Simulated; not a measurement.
# C2H5ClSSi: single point in a Gaussian basis in Python

Aim: a single point in a Gaussian basis, for C2H5ClSSi, run from a script. SMILES: C=C[SiH](S)Cl.

Program: the Python package of the program. Level of theory: Hartree-Fock/6-31G*. These are calculated values, not measurements.

## 1. The structure

Bond lengths: C1–C2 1.301 Å, C2–Si3 1.801 Å, Si3–S4 2.125 Å, Si3–Cl5 2.072 Å, C1–H6 1.057 Å, C1–H7 1.131 Å, C2–H8 1.121 Å, Si3–H9 1.533 Å, S4–H10 1.295 Å. Angles: C1–C2–Si3 124.8°, C1–C2–H8 122.3°, Si3–C2–H8 112.9°, C2–C1–H6 128.0°, C2–C1–H7 117.8°, H6–C1–H7 114.0°, C2–Si3–S4 111.8°, C2–Si3–Cl5 103.9°, C2–Si3–H9 114.3°, S4–Si3–Cl5 105.9°, S4–Si3–H9 112.3°, Cl5–Si3–H9 108.0°, Si3–S4–H10 96.6°.

No structure file is read: the coordinates are typed or built in the script.

## 2. Script

Input file energy_c2h5clssi.py:

```python
from pathlib import Path

import dft
from ase import Atoms


def main() -> None:
    atoms = Atoms(["C", "C", "Si", "S", "Cl", "H", "H", "H", "H", "H"], positions=[
        (-1.5574, 0.3838, -0.5285),
        (-0.3385, 0.7639, -0.2802),
        (0.8049, -0.1002, 0.8106),
        (0.9099, -2.1744, 0.3585),
        (2.6577, 0.6829, 0.3129),
        (-2.0856, -0.4278, -0.1036),
        (-2.182, 1.0316, -1.2129),
        (0.1162, 1.6701, -0.7583),
        (0.568, 0.1575, 2.303),
        (1.1899, -2.0386, -0.8985),
    ])
    mol = dft.Crystal.molecule_from_ase(atoms)

    setup = mol.calculation()
    setup = setup.basis(gaussian="6-31G*")
    setup = setup.functional("HF").orbitals()
    print(setup.to_yaml())
    res = setup.run(threads=1, runs_dir="out")
    summary = res.report

    print(f"E = {summary['free_energy_ev']:.6f} eV = {summary['free_energy_ev'] / 27.211386246:.7f} Ha")
    print("converged:", summary["converged"], " doubts:", summary["published_state_doubts"] or "none")

    field = summary["mean_field"]
    print("<S^2> =", round(abs(field["state"]["spin_squared"]), 4), " all-electron relativity setting:", field["relativity"])
    print("passes:", field["passes"])
    if "symmetry" in field:
        print("occupied orbitals by irrep:", field["symmetry"]["occupied"])

    lines = Path(summary["orbitals_path"]).read_text().splitlines()
    field_of = lambda key: [line.split("=")[1].strip() for line in lines if line.startswith(key)]
    orbitals = [(27.211386 * float(e), s, float(n)) for e, s, n in zip(field_of("Ene="), field_of("Spin="), field_of("Occup="))]
    homo = max(e for e, _, n in orbitals if n > 0.5)
    lumo = min(e for e, _, n in orbitals if n < 0.5)
    for e, spin, n in sorted(orbitals):
        if homo - 10 < e < lumo + 5:
            print(f"{spin:6s} {e:10.3f} eV  occupation {n:.0f}")


if __name__ == "__main__":
    main()
```

## 3. The run

Launch:

```bash
$ python energy_c2h5clssi.py
```

What it wrote:

```text
crystal:
  periodic: [false, false, false]
  atoms:
    - { symbol: C, position_ang: [-1.5574, 0.3838, -0.5285] }
    - { symbol: C, position_ang: [-0.3385, 0.7639, -0.2802] }
    - { symbol: Si, position_ang: [0.8049, -0.1002, 0.8106] }
    - { symbol: S, position_ang: [0.9099, -2.1744, 0.3585] }
    - { symbol: Cl, position_ang: [2.6577, 0.6829, 0.3129] }
    - { symbol: H, position_ang: [-2.0856, -0.4278, -0.1036] }
    - { symbol: H, position_ang: [-2.182, 1.0316, -1.2129] }
    - { symbol: H, position_ang: [0.1162, 1.6701, -0.7583] }
    - { symbol: H, position_ang: [0.568, 0.1575, 2.303] }
    - { symbol: H, position_ang: [1.1899, -2.0386, -0.8985] }
basis:
  gaussian:
    orbitals: "6-31G*"
hamiltonian:
  xc: hf
output:
  orbitals: {}

E = -33323.223753 eV = -1224.6058856 Ha
converged: True  doubts: none
<S^2> = 0.0  all-electron relativity setting: none
passes: {'evaluations': 11, 'products': 24}
occupied orbitals by irrep: [{'A': 32}, {'A': 32}]
Alpha     -19.174 eV  occupation 2
Alpha     -17.332 eV  occupation 2
Alpha     -16.699 eV  occupation 2
Alpha     -15.264 eV  occupation 2
Alpha     -14.458 eV  occupation 2
Alpha     -13.609 eV  occupation 2
Alpha     -13.098 eV  occupation 2
Alpha     -12.231 eV  occupation 2
Alpha     -11.908 eV  occupation 2
Alpha     -11.062 eV  occupation 2
Alpha     -10.398 eV  occupation 2
Alpha       2.922 eV  occupation 0
Alpha       3.637 eV  occupation 0
Alpha       4.554 eV  occupation 0
Alpha       5.184 eV  occupation 0
Alpha       5.895 eV  occupation 0
Alpha       6.377 eV  occupation 0
Alpha       7.298 eV  occupation 0
Alpha       7.671 eV  occupation 0
```

Wall time 1.9 s (1 thread of Arm Neoverse V1, shared host); peak memory 0.25 GiB.

Lines on the test bed's own set-up are left out of the output.

## 4. What the engine kept of the run

From the engine's report, whether the script printed it or not:

| item | value |
| --- | --- |
| SCF cycles in all | 12 |
| orbitals | 97 |
| total energy (eV) | -33323.22375 |

## 5. The molecule's orbitals and density

The fields below are evaluated on a grid from the run's orbitals.

Frontier orbitals at Hartree-Fock/6-31G*, with the share of their density that lies nearest to each atom:

| orbital | energy (eV) | lies on |
| --- | --- | --- |
| HOMO-1 | -11.06 | C1, C2 about 28 % each; S4 19 % |
| HOMO | -10.40 | S4 68 %; H10 8 %; C2 7 % |
| LUMO | 2.92 | C1, C2 about 22 % each; Si3 13 %; H9 11 % |

ELF in a plane through or near 3 of the atoms.

Ten even steps from ' ' (0.00) to '@' (0.99):
```
                                                        
                ..........                              
            ..::--====++==::                            
        ..--==****########++::                          
        --**##%%%%%%%%%%%%##::                          
      ::**%%@@@@----::%%%%##..    ==++--..              
      ::##%%@@@@==**++**##==    --##%%**..              
      ..**%%%%@@**::++%%**::  ..==%%%%##--....          
        ::==++##%%%%@@##++::..--++====****##**==        
              ::++**--....****++##..++++@@@@@@%%::      
              ..::::::**--%%%%::##%%--##@@@@@@%%::      
        ..--====****::--..%%##..--%%++++##@@%%##..      
      ..==**####%%%%**::::####++++++--..::--==::        
      ..++##%%%%##%%##--..::==++**==..                  
      ..==##%%%%%%##**::    ..====--..                  
        ::++**######++::      ......                    
          ::==++**++==..                                
            ..::::::..                                  
                                                        
                                                        
```
The map spans 10.6 Å across and 8.6 Å up, centred on the molecule. Atoms in the plane (x, y in Å): C1 (1.7, 0.2), C2 (0.7, -0.5), S4 (-1.7, 1.6).

On the surface of density 0.002 e/bohr³ the electrostatic potential runs from -0.89 V near S4 to 1.48 V near H9.

## 6. Summary of results

| quantity | value |
| --- | --- |
| total energy | -33323.2238 eV |
| HOMO-LUMO gap of the mean field (Hartree-Fock/6-31G*) | 13.32 eV |

What this shows: The run converged in 12 cycles with 97 orbitals. Reading the output:
- The geometry is a force-field or estimated start, not a minimum of this method, and the basis set is short of its limit.
- Alpha marks a spatial orbital of a restricted run, filled by both spins.
- Levels such as HOMO and LUMO are orbital energies: in Hartree-Fock the gap is too wide and the LUMO hangs on the basis.
